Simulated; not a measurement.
This script drives the DFT code, driven from Python.

`ch5b2n_torsion.py`:
```python
import dft as az
from ase import Atoms

atoms = Atoms(['N', 'B', 'B', 'C', 'H', 'H', 'H', 'H', 'H'], positions=[
    [-0.3825, 1.5287, -0.9304],
    [0.0594, 0.3875, -0.1285],
    [1.2549, -0.7809, 0.2729],
    [-0.1149, -0.8564, 0.7271],
    [-0.8423, 1.1756, -1.8357],
    [-1.2167, 2.0175, -0.4046],
    [2.4066, -1.2235, 0.2177],
    [-0.729, -1.6467, 0.213],
    [-0.3469, -0.648, 1.8514],
])

first = (
    az.Crystal.molecule_from_ase(atoms).calculation()
    .basis(gaussian='def2-SVP')
    .functional('B3LYP')
    .relax(force_tolerance=0.02, max_steps=80)
)
atoms.positions = first.run(threads=1).report['positions_ang']

start = atoms.get_dihedral(2, 1, 0, 4)
energies = {}
for turn in range(0, 360, 40):
    turned = atoms.copy()
    turned.set_dihedral(2, 1, 0, 4, start + turn, indices=[0, 4, 5])
    job = (
        az.Crystal.molecule_from_ase(turned).calculation()
        .basis(gaussian='def2-SVP')
        .functional('B3LYP')
    )
    energies[round((start + turn) % 360)] = job.run(threads=1).report['free_energy_ev']
floor = min(energies.values())
print('dihedral B2-B1-N0-H4 (deg)   E - E(min) (kJ/mol)')
for angle, e in sorted(energies.items()):
    print(f'{angle:8d} {96.485332 * (e - floor):14.3f}  ' + '#' * int(30 * (e - floor) / max(max(energies.values()) - floor, 1e-9)))
```

It is started by `python ch5b2n_torsion.py`. How long does it take on 1 thread of Arm Neoverse V1 (shared host), and how much memory does it need?

It took about 60 s, with a peak of 0.22 GiB, for 10 runs of the engine.

Running `python ch5b2n_torsion.py` prints:
```text
dihedral B2-B1-N0-H4 (deg)   E - E(min) (kJ/mol)
      27         33.838  ##########
      67         95.136  #############################
     107         68.990  #####################
     147          9.670  ###
     187          9.530  ##
     227         67.648  #####################
     267         95.636  ##############################
     307         34.322  ##########
     347          0.000
```

The scan is rigid and the energies are electronic, in a modest basis. With rigid groups the curve can differ much from the relaxed path, the start wasn't checked as a minimum of this torsion, and equivalent turns needn't return to the same energy. b3lyp holds the VWN-RPA fit, as in Gaussian; the form of ORCA and Turbomole is b3lyp5.

(Lines on the test bed's own set-up are left out of the output.)
